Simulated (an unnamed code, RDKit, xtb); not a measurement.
**C4H13AlSi: ranking a sample of isomers**

Which of a sample of isomers of C4H13AlSi is the most stable in the gas at 298.15 K, and what are its properties? The sample is small against all isomers, and the most stable one of this formula need not be in it.

Plan: many cheap relaxations first (GFN2-xTB), then density-functional screening, relaxation at B3LYP/def2-SVP, vibrations (at GFN2-xTB) and a final energy. The numbers are computed, not measured.

**1. Candidates**

Isomers were taken from a list of plausible structures; this is a sample, not all of them. That gives 4 candidates.

| label | SMILES | spin |
| --- | --- | --- |
| c395 | CC[C@](C)([AlH2])[SiH3] | singlet |
| c411 | CCC[SiH2][CH2][AlH2] | singlet |
| c539 | [CH3][AlH][C](C)(C)[SiH3] | singlet |
| c597 | C[C](C)([AlH2])C[SiH3] | singlet |

Candidates are built by distance geometry, with a force field where one applies, in up to four conformers (letters a to d).

**2. Cheap relaxation of all starts**

All 14 starts are relaxed the same way. One of them, c539a (taken from a list of plausible isomers, embedded by distance geometry and UFF), in full:

File start.xyz:

```xyz
19
c539a
C     -2.310985     0.997900     1.624379
C      0.603053     0.656885    -0.196752
C      2.096279     0.869883     0.018107
C      0.292835    -0.732598    -0.581411
Al    -0.375992     1.100423     1.506132
Si    -0.014149     1.870095    -1.501749
H     -2.820121     1.685190     0.835147
H     -2.672455    -0.028344     1.392721
H     -2.709512     1.304620     2.598210
H      0.454059     1.588543     2.777662
H      2.615534     0.624320    -1.000446
H      2.357185     1.934818     0.232323
H      2.507926     0.184105     0.757977
H      0.777346    -1.002869    -1.563741
H     -0.849611    -0.915416    -0.798126
H      0.612954    -1.505225     0.155423
H      0.237247     3.217978    -1.135000
H     -1.461155     1.667920    -1.669860
H      0.651059     1.557938    -2.766007
```

Run with:

```bash
$ xtb start.xyz --gfn 2 --opt
```

The log of the run, shortened:

```text
* xtb version 6.7.1
[...]
          :  # basis functions                  49          :
[...]
          :  # electrons                        36          :
[...]
          :  Hamiltonian                  GFN2-xTB          :
[...]
          :  net charge                          0          :
          :  unpaired electrons                  0          :
[...]
   *** convergence criteria satisfied after 14 iterations ***
[...]
   *** GEOMETRY OPTIMIZATION CONVERGED AFTER 15 ITERATIONS ***
[...]
   *** convergence criteria satisfied after 3 iterations ***
[...]
         ::                     SUMMARY                     ::
         :::::::::::::::::::::::::::::::::::::::::::::::::::::
         :: total energy             -17.948958870492 Eh    ::
         :: gradient norm              0.000469152676 Eh/a0 ::
         :: HOMO-LUMO gap              3.776927924476 eV    ::
         ::.................................................::
         :: SCC energy               -18.183804120257 Eh    ::
         :: -> isotropic ES            0.039256856292 Eh    ::
         :: -> anisotropic ES          0.008730765326 Eh    ::
         :: -> anisotropic XC          0.001896211047 Eh    ::
         :: -> dispersion             -0.013140221386 Eh    ::
         :: repulsion energy           0.234845249764 Eh    ::
         :: add. restraining           0.000000000000 Eh    ::
         :: total charge              -0.000000000000 e     ::
         :::::::::::::::::::::::::::::::::::::::::::::::::::::
[...]
        18        2.0000           -0.3447762              -9.3818 (HOMO)
        19                         -0.2059767              -5.6049 (LUMO)
[...]
     #   Z          covCN         q      C6AA      α(0)
     1   6          3.608    -0.224    25.595     7.309
     2   6          3.652    -0.184    24.471     7.104
     3   6          3.853    -0.099    22.339     6.722
     4   6          3.789    -0.093    22.291     6.724
     5  13          2.748     0.308    94.903    19.865
     6  14          3.771     0.461    97.870    18.931
     7   1          0.924     0.056     2.244     2.342
     8   1          0.924     0.056     2.246     2.344
     9   1          0.924     0.059     2.212     2.326
    10   1          0.879    -0.173     9.004     4.697
    11   1          0.924     0.026     2.651     2.546
    12   1          0.924     0.037     2.493     2.469
    13   1          0.924     0.043     2.415     2.430
    14   1          0.924     0.020     2.733     2.585
[...]
     #   Z sym  total        # sym  WBO       # sym  WBO       # sym  WBO
 ---------------------------------------------------------------------------
     1   6      3.908 --     5      1.056     8      0.918     7      0.918
                             9      0.916
     2   6      3.922 --     4      0.995     3      0.987     5      0.898
                             6      0.865
     3   6      3.995 --     2      0.987    11      0.982    12      0.963
                            13      0.959
     4   6      3.996 --     2      0.995    14      0.985    15      0.980
                            16      0.976
     5  13      3.382 --     1      1.056     2      0.898    10      0.873
     6  14      3.590 --    19      0.891    18      0.883    17      0.875
                             2      0.865
     7   1      0.996 --     1      0.918
     8   1      0.996 --     1      0.918
[...]
molecular dipole:
                 x           y           z       tot (Debye)
 q only:       -0.353       0.034      -0.199
   full:       -0.350      -0.197      -0.016       1.021
molecular quadrupole (traceless):
[...]
          | TOTAL ENERGY              -17.948958870492 Eh   |
          | GRADIENT NORM               0.000469152676 Eh/α |
          | HOMO-LUMO GAP               3.776927924476 eV   |
           -------------------------------------------------
[...]
```

**3. What the search left**

14 of the 14 relaxations converged; 1 ended on a minimum already found. 13 distinct structures remain:

| label | start | SMILES after | spin | energy (kcal/mol) |
| --- | --- | --- | --- | --- |
| c411d | drawn | CCC[SiH2][CH2][AlH2] | singlet | 0.0 |
| c411b | drawn | CCC[SiH2][CH2][AlH2] | singlet | 0.2 |
| c411a | drawn | CCC[SiH2][CH2][AlH2] | singlet | 0.2 |
| c597b | drawn | C[C](C)([AlH2])C[SiH3] | singlet | 3.0 |
| c395a | drawn | CC[C@](C)([AlH2])[SiH3] | singlet | 4.0 |
| c395c | drawn | CC[C@](C)([AlH2])[SiH3] | singlet | 4.3 |
| c597a | drawn | C[C](C)([AlH2])C[SiH3] | singlet | 4.3 |
| c411c | drawn | CCC[SiH2][CH2][AlH2] | singlet | 5.6 |
| c395b | drawn | CC[C@](C)([AlH2])[SiH3] | singlet | 5.8 |
| c539a | drawn | [CH3][AlH][C](C)(C)[SiH3] | singlet | 15.5 |
| c539c | drawn | [CH3][AlH][C](C)(C)[SiH3] | singlet | 15.6 |
| c539d | drawn | [CH3][AlH][C](C)(C)[SiH3] | singlet | 15.8 |
| c539b | drawn | [CH3][AlH][C](C)(C)[SiH3] | singlet | 16.0 |

**4. Second filter: single points**

A choice of the minima (the low ones first, few conformers of a pattern, up to a cap) and the lowest that fell apart get a single point at r2SCAN-D4/def2-SVP on the tight-binding geometry, and one at HF/STO-3G for comparison. The lowest singlets are also tried as triplets at the same geometry (label ending in t). Within 30 kcal/mol but not screened, among others: c411a, c411c, c395b, c539d, c539b. The first, c411d:

File input.yaml:

```yaml
basis:
  gaussian: {orbitals: def2-SVP}
crystal:
  periodic: [false, false, false]
  atoms:
    - {symbol: C, position_ang: [0.425881, -0.662724, -1.347399]}
    - {symbol: C, position_ang: [0.096963, 0.444072, -0.356890]}
    - {symbol: C, position_ang: [0.511741, 0.121045, 1.068900]}
    - {symbol: C, position_ang: [-1.179352, 2.660183, 1.618462]}
    - {symbol: Al, position_ang: [-0.992631, 3.039158, -0.331247]}
    - {symbol: Si, position_ang: [0.285200, 1.614567, 2.238916]}
    - {symbol: H, position_ang: [0.104320, -0.390930, -2.350325]}
    - {symbol: H, position_ang: [-0.074947, -1.585745, -1.061274]}
    - {symbol: H, position_ang: [1.498404, -0.847634, -1.366173]}
    - {symbol: H, position_ang: [0.590401, 1.378428, -0.683721]}
    - {symbol: H, position_ang: [-0.987462, 0.640792, -0.382791]}
    - {symbol: H, position_ang: [1.557238, -0.189640, 1.075840]}
    - {symbol: H, position_ang: [-0.063574, -0.738470, 1.415393]}
    - {symbol: H, position_ang: [1.530494, 2.397967, 2.222081]}
    - {symbol: H, position_ang: [0.077354, 1.100003, 3.602822]}
    - {symbol: H, position_ang: [-1.222389, 3.565077, 2.236625]}
    - {symbol: H, position_ang: [-2.110668, 2.116631, 1.830898]}
    - {symbol: H, position_ang: [0.151256, 3.950501, -0.863233]}
    - {symbol: H, position_ang: [-2.060187, 2.678383, -1.401926]}
hamiltonian: {xc: {name: r2SCAN}, dispersion: d4}
scf: {lower_state_search: off}
```

Run with:

```bash
$ dft run input.yaml --threads 4 --pin off --max-ram 7830MiB --events-out events.jsonl --progress --plain --runs-dir runs
```

The log of the run, shortened:

```text
Warning: RAYON_NUM_THREADS=4 ignored (pool sized by the plan → 4); use --threads N
Functional definition: r2SCAN
  name "r2SCAN"
[...]
1775 factors; their error is unknown
[...]
mean field -18822.75571909 eV, -691.7235141546 hartree, gradient 6.9e-6 eV, S^2 0.000000; 0 other end points of the search recorded, 0 dependent functions left out
reference -18822.75573370 eV, -691.7235146915 hartree; 32, 32 occupied and 125, 125 virtual orbitals, 1775 factors
Total energy: -18822.88137036 eV, -691.7281317535 hartree
Checks for a lower state left out: stability, starts, cluster_reference, orbital_swaps, neighbouring_geometries, increment
```

Wall time 3.9 s (4 threads of Arm Neoverse N1, shared host); peak memory 0.22 GiB.

Relative energies in kcal/mol, each column from its lowest structure that stays in one piece:

| label | SMILES | spin | GFN2-xTB | HF/STO-3G | r2SCAN-D4/def2-SVP |
| --- | --- | --- | --- | --- | --- |
| c411d | CCC[SiH2][CH2][AlH2] | singlet | 0.0 | 0.0 | 0.0 |
| c411b | CCC[SiH2][CH2][AlH2] | singlet | 0.2 | 3.3 | 3.6 |
| c539c | [CH3][AlH][C](C)(C)[SiH3] | singlet | 15.6 | 0.4 | 7.7 |
| c539a | [CH3][AlH][C](C)(C)[SiH3] | singlet | 15.5 | 0.7 | 7.9 |
| c597b | C[C](C)([AlH2])C[SiH3] | singlet | 3.0 | 15.5 | 18.2 |
| c395a | CC[C@](C)([AlH2])[SiH3] | singlet | 4.0 | 16.2 | 18.6 |
| c395c | CC[C@](C)([AlH2])[SiH3] | singlet | 4.3 | 15.7 | 18.9 |
| c597a | C[C](C)([AlH2])C[SiH3] | singlet | 4.3 | 17.7 | 23.6 |
| c539ct | [CH3][AlH][C](C)(C)[SiH3] | triplet | – | – | 96.0 |
| c411dt | CCC[SiH2][CH2][AlH2] | triplet | – | – | 121.4 |

Measured from c411d, GFN2-xTB misplaces c597a by 19 kcal/mol against r2SCAN-D4/def2-SVP, so minima dropped on its energies alone could hide the lowest isomer.

**5. Refinement at B3LYP/def2-SVP**

4 candidates are relaxed at B3LYP/def2-SVP (chosen among the lowest in one piece, one conformer a pattern). The first, c411d:

Edit input.yaml of step 4 so:

```diff
@@ -1,3 +1 @@
-basis:
-  gaussian: {orbitals: def2-SVP}
 crystal:
@@ -24,3 +22,10 @@
     - {symbol: H, position_ang: [-2.060187, 2.678383, -1.401926]}
-hamiltonian: {xc: {name: r2SCAN}, dispersion: d4}
-scf: {lower_state_search: off}
+basis:
+  gaussian:
+    orbitals: def2-SVP
+hamiltonian:
+  xc: {name: B3LYP}
+scf:
+  lower_state_search: off
+relax:
+  f_tol: 0.006
```

Run with:

```bash
$ dft run input.yaml --threads 4 --pin off --max-ram 7830MiB --events-out events.jsonl --progress --plain --runs-dir runs
```

The log of the run, shortened:

```text
Warning: RAYON_NUM_THREADS=4 ignored (pool sized by the plan → 4); use --threads N
[...]
Functional definition: B3LYP
  name "B3LYP"
[...]
1714 factors; integrals over basis functions are off by at most 5.2e-4 eV
[...]
mean field -18828.35492632 eV, -691.9292812248 hartree, gradient 2.9e-6 eV, S^2 0.000000; 0 other end points of the search recorded, 0 dependent functions left out
[...]
reference -18828.35524828 eV, -691.9292930568 hartree; 32, 32 occupied and 125, 125 virtual orbitals, 1714 factors
relax step   1: F+E_penalty+E_count = -18828.35492632 eV  Δ(F+E_penalty+E_count) = +0.000e0 eV  max|allowed force component| = 6.198e-1 eV/Å  Δτ_max = 0.0000 Å  (15 SCF iters, accepted)
[...]
relax step   5: F+E_penalty+E_count = -18828.49282485 eV  Δ(F+E_penalty+E_count) = -8.234e-3 eV  max|allowed force component| = 1.239e-1 eV/Å  Δτ_max = 0.1847 Å  (17 SCF iters, accepted)
[...]
Atom 10 at    -0.458059     0.996274    -0.785291 Å, force    -0.000022    -0.000175    -0.000043 eV/Å
Atom 11 at     1.282292    -0.465247     1.314175 Å, force    -0.000195    -0.000160    -0.000049 eV/Å
Atom 12 at    -0.475793    -0.542076     1.228957 Å, force     0.000310     0.000464    -0.000320 eV/Å
Atom 13 at     1.545459     2.429337     2.005691 Å, force     0.000220    -0.000451    -0.000353 eV/Å
Atom 14 at     0.223155     1.161804     3.581349 Å, force     0.000008     0.000291    -0.000166 eV/Å
Atom 15 at    -1.078622     3.662708     2.291402 Å, force     0.000369     0.000027    -0.000036 eV/Å
Atom 16 at    -2.114536     2.231833     2.074876 Å, force     0.000260    -0.000282     0.000494 eV/Å
Atom 17 at    -0.332980     4.139717    -0.881964 Å, force     0.001490     0.000045    -0.001647 eV/Å
Atom 18 at    -2.626708     2.638623    -1.012795 Å, force    -0.000008    -0.000878    -0.001225 eV/Å
Dipole moment:    -0.020986    -0.171940     0.034809 e Å
Checks for a lower state left out: stability, starts, cluster_reference, orbital_swaps, neighbouring_geometries, increment
```

Wall time 75 s (4 threads of Arm Neoverse N1, shared host); peak memory 0.43 GiB.

Energy change by step (eV): 0.0000, -0.1067, -0.1228, -0.1297, -0.1379, -0.1430, -0.1482, -0.1556, -0.1606, -0.1633, -0.1645, -0.1652, -0.1653, -0.1653, -0.1654, -0.1654.

After the run. Some bond lengths: C1–C2 1.531 Å, C2–C3 1.536 Å, C4–Al5 1.963 Å, C3–Si6 1.902 Å, C4–Si6 1.886 Å, C1–H7 1.102 Å, C1–H8 1.102 Å, C1–H9 1.102 Å, C2–H10 1.105 Å, C2–H11 1.115 Å, C3–H12 1.105 Å, C3–H13 1.106 Å, Si6–H14 1.498 Å, Si6–H15 1.497 Å, C4–H16 1.107 Å, C4–H17 1.105 Å. Some angles: C1–C2–C3 114.3°, C2–C3–Si6 114.9°, Al5–C4–Si6 115.8°, C3–Si6–C4 111.2°, C1–C2–H10 109.4°, C1–C2–H11 107.2°, C3–C2–H10 109.9°, C3–C2–H11 109.8°, C2–C1–H7 111.6°, C2–C1–H8 111.2°.

**6. Ranking at B3LYP/def2-SVP**

| label | spin | r2SCAN-D4/def2-SVP (kcal/mol) | B3LYP/def2-SVP, relaxed (kcal/mol) | time |
| --- | --- | --- | --- | --- |
| c411d | singlet | 0.0 | 0.0 | 75 s |
| c539c | singlet | 7.7 | 7.3 | 2.3 min |
| c395a | singlet | 18.6 | 17.1 | 89 s |
| c597b | singlet | 18.2 | 17.5 | 43 s |

c411d: Some bond lengths: C1–C2 1.531 Å, C2–C3 1.536 Å, C4–Al5 1.963 Å, C3–Si6 1.902 Å, C4–Si6 1.886 Å, C1–H7 1.102 Å, C1–H8 1.102 Å, C1–H9 1.102 Å, C2–H10 1.105 Å, C2–H11 1.115 Å, C3–H12 1.105 Å, C3–H13 1.106 Å, Si6–H14 1.498 Å, Si6–H15 1.497 Å, C4–H16 1.107 Å, C4–H17 1.105 Å. Some angles: C1–C2–C3 114.3°, C2–C3–Si6 114.9°, Al5–C4–Si6 115.8°, C3–Si6–C4 111.2°, C1–C2–H10 109.4°, C1–C2–H11 107.2°, C3–C2–H10 109.9°, C3–C2–H11 109.8°, C2–C1–H7 111.6°, C2–C1–H8 111.2°.

c539c: Some bond lengths: C2–C3 1.550 Å, C2–C4 1.550 Å, C1–Al5 1.964 Å, C2–Al5 1.994 Å, C2–Si6 1.899 Å, C1–H7 1.106 Å, C1–H8 1.102 Å, C1–H9 1.104 Å, Al5–H10 1.593 Å, C3–H11 1.103 Å, C3–H12 1.106 Å, C3–H13 1.107 Å, C4–H14 1.103 Å, C4–H15 1.107 Å, C4–H16 1.106 Å, Si6–H17 1.498 Å. Some angles: C3–C2–C4 110.3°, C3–C2–Al5 111.0°, C3–C2–Si6 108.8°, C4–C2–Al5 110.2°, C4–C2–Si6 108.8°, Al5–C2–Si6 107.7°, C1–Al5–C2 122.5°, C2–C3–H11 112.8°, C2–C3–H12 111.8°, C2–C3–H13 111.7°.

c395a: Some bond lengths: C1–C2 1.534 Å, C2–C3 1.556 Å, C3–C4 1.551 Å, C3–Al5 1.990 Å, C3–Si6 1.902 Å, C1–H7 1.102 Å, C1–H8 1.107 Å, C1–H9 1.101 Å, C2–H10 1.105 Å, C2–H11 1.108 Å, C4–H12 1.103 Å, C4–H13 1.107 Å, C4–H14 1.103 Å, Al5–H15 1.590 Å, Al5–H16 1.590 Å, Si6–H17 1.498 Å. Some angles: C1–C2–C3 115.1°, C2–C3–C4 112.0°, C2–C3–Al5 110.0°, C2–C3–Si6 108.5°, C4–C3–Al5 111.1°, C4–C3–Si6 108.0°, Al5–C3–Si6 107.1°, C1–C2–H10 108.3°, C1–C2–H11 108.2°, C3–C2–H10 109.7°.

c597b: Some bond lengths: C1–C2 1.540 Å, C2–C3 1.540 Å, C2–C4 1.558 Å, C2–Al5 2.019 Å, C4–Si6 1.888 Å, C1–H7 1.103 Å, C1–H8 1.108 Å, C1–H9 1.104 Å, C3–H10 1.108 Å, C3–H11 1.103 Å, C3–H12 1.104 Å, Al5–H13 1.592 Å, Al5–H14 1.594 Å, C4–H15 1.109 Å, C4–H16 1.105 Å, Si6–H17 1.489 Å. Some angles: C1–C2–C3 109.3°, C1–C2–C4 109.5°, C1–C2–Al5 111.8°, C3–C2–C4 110.1°, C3–C2–Al5 111.1°, C4–C2–Al5 105.0°, C2–C4–Si6 110.5°, C2–C1–H7 112.2°, C2–C1–H8 111.1°, C2–C1–H9 111.9°.

**7. Harmonic analysis of the finalists**

The lowest few in one piece go on as finalists (c597b drops out). In this search the thermal terms come from GFN2-xTB at its own nearest minimum. The first, c411d:

File start.xyz:

```xyz
19
c411d
C      0.555643    -0.795915    -1.380320
C      0.455471     0.436613    -0.477904
C      0.388527     0.116182     1.022593
C     -1.190884     2.722228     1.718565
Al    -1.379968     3.171211    -0.182728
Si     0.285454     1.635397     2.162388
H      0.589817    -0.517743    -2.445820
H     -0.305696    -1.468014    -1.233410
H      1.468360    -1.371110    -1.153221
H      1.307110     1.109844    -0.681584
H     -0.458059     0.996274    -0.785291
H      1.282292    -0.465247     1.314175
H     -0.475793    -0.542076     1.228957
H      1.545459     2.429337     2.005691
H      0.223155     1.161804     3.581349
H     -1.078622     3.662708     2.291402
H     -2.114536     2.231833     2.074876
H     -0.332980     4.139717    -0.881964
H     -2.626708     2.638623    -1.012795
```

Run with:

```bash
$ xtb start.xyz --gfn 2 --ohess tight
```

The log of the run, shortened:

```text
* xtb version 6.7.1
[...]
          :  # basis functions                  49          :
[...]
          :  # electrons                        36          :
[...]
          :  Hamiltonian                  GFN2-xTB          :
[...]
          :  net charge                          0          :
          :  unpaired electrons                  0          :
[...]
   *** convergence criteria satisfied after 14 iterations ***
[...]
   *** GEOMETRY OPTIMIZATION CONVERGED AFTER 33 ITERATIONS ***
[...]
   *** convergence criteria satisfied after 3 iterations ***
[...]
         ::                     SUMMARY                     ::
         :::::::::::::::::::::::::::::::::::::::::::::::::::::
         :: total energy             -17.973731940199 Eh    ::
         :: gradient norm              0.000226255804 Eh/a0 ::
         :: HOMO-LUMO gap              4.976781206054 eV    ::
         ::.................................................::
         :: SCC energy               -18.210860473933 Eh    ::
         :: -> isotropic ES            0.043480162726 Eh    ::
         :: -> anisotropic ES          0.009320772906 Eh    ::
         :: -> anisotropic XC          0.002104477523 Eh    ::
         :: -> dispersion             -0.013654646699 Eh    ::
         :: repulsion energy           0.237128533734 Eh    ::
         :: add. restraining           0.000000000000 Eh    ::
         :: total charge               0.000000000000 e     ::
         :::::::::::::::::::::::::::::::::::::::::::::::::::::
[...]
        18        2.0000           -0.3717223             -10.1151 (HOMO)
        19                         -0.1888291              -5.1383 (LUMO)
[...]
molecular dipole:
                 x           y           z       tot (Debye)
 q only:        0.203      -0.551       0.619
   full:        0.048      -0.646       0.352       1.873
molecular quadrupole (traceless):
[...]
          | TOTAL ENERGY              -17.973731940197 Eh   |
          | TOTAL ENTHALPY            -17.816029445149 Eh   |
          | TOTAL FREE ENERGY         -17.863012191483 Eh   |
          | GRADIENT NORM               0.000226298782 Eh/α |
[...]
```

**8. Zero-point energy and free-energy terms**

As xtb prints them, at 298.15 K, with its own treatment of low modes:

| label | SMILES | spin | lowest mode (cm⁻¹) | zero-point (kcal/mol) | G − E (kcal/mol) |
| --- | --- | --- | --- | --- | --- |
| c411d | CCC[SiH2][CH2][AlH2] | singlet | 62 | 91.7 | 69.5 |
| c539c | [CH3][AlH][C](C)(C)[SiH3] | singlet | 18 | 90.4 | 67.1 |
| c395a | CC[C@](C)([AlH2])[SiH3] | singlet | 60 | 90.4 | 67.8 |

(Continued in part 2 of 2.)
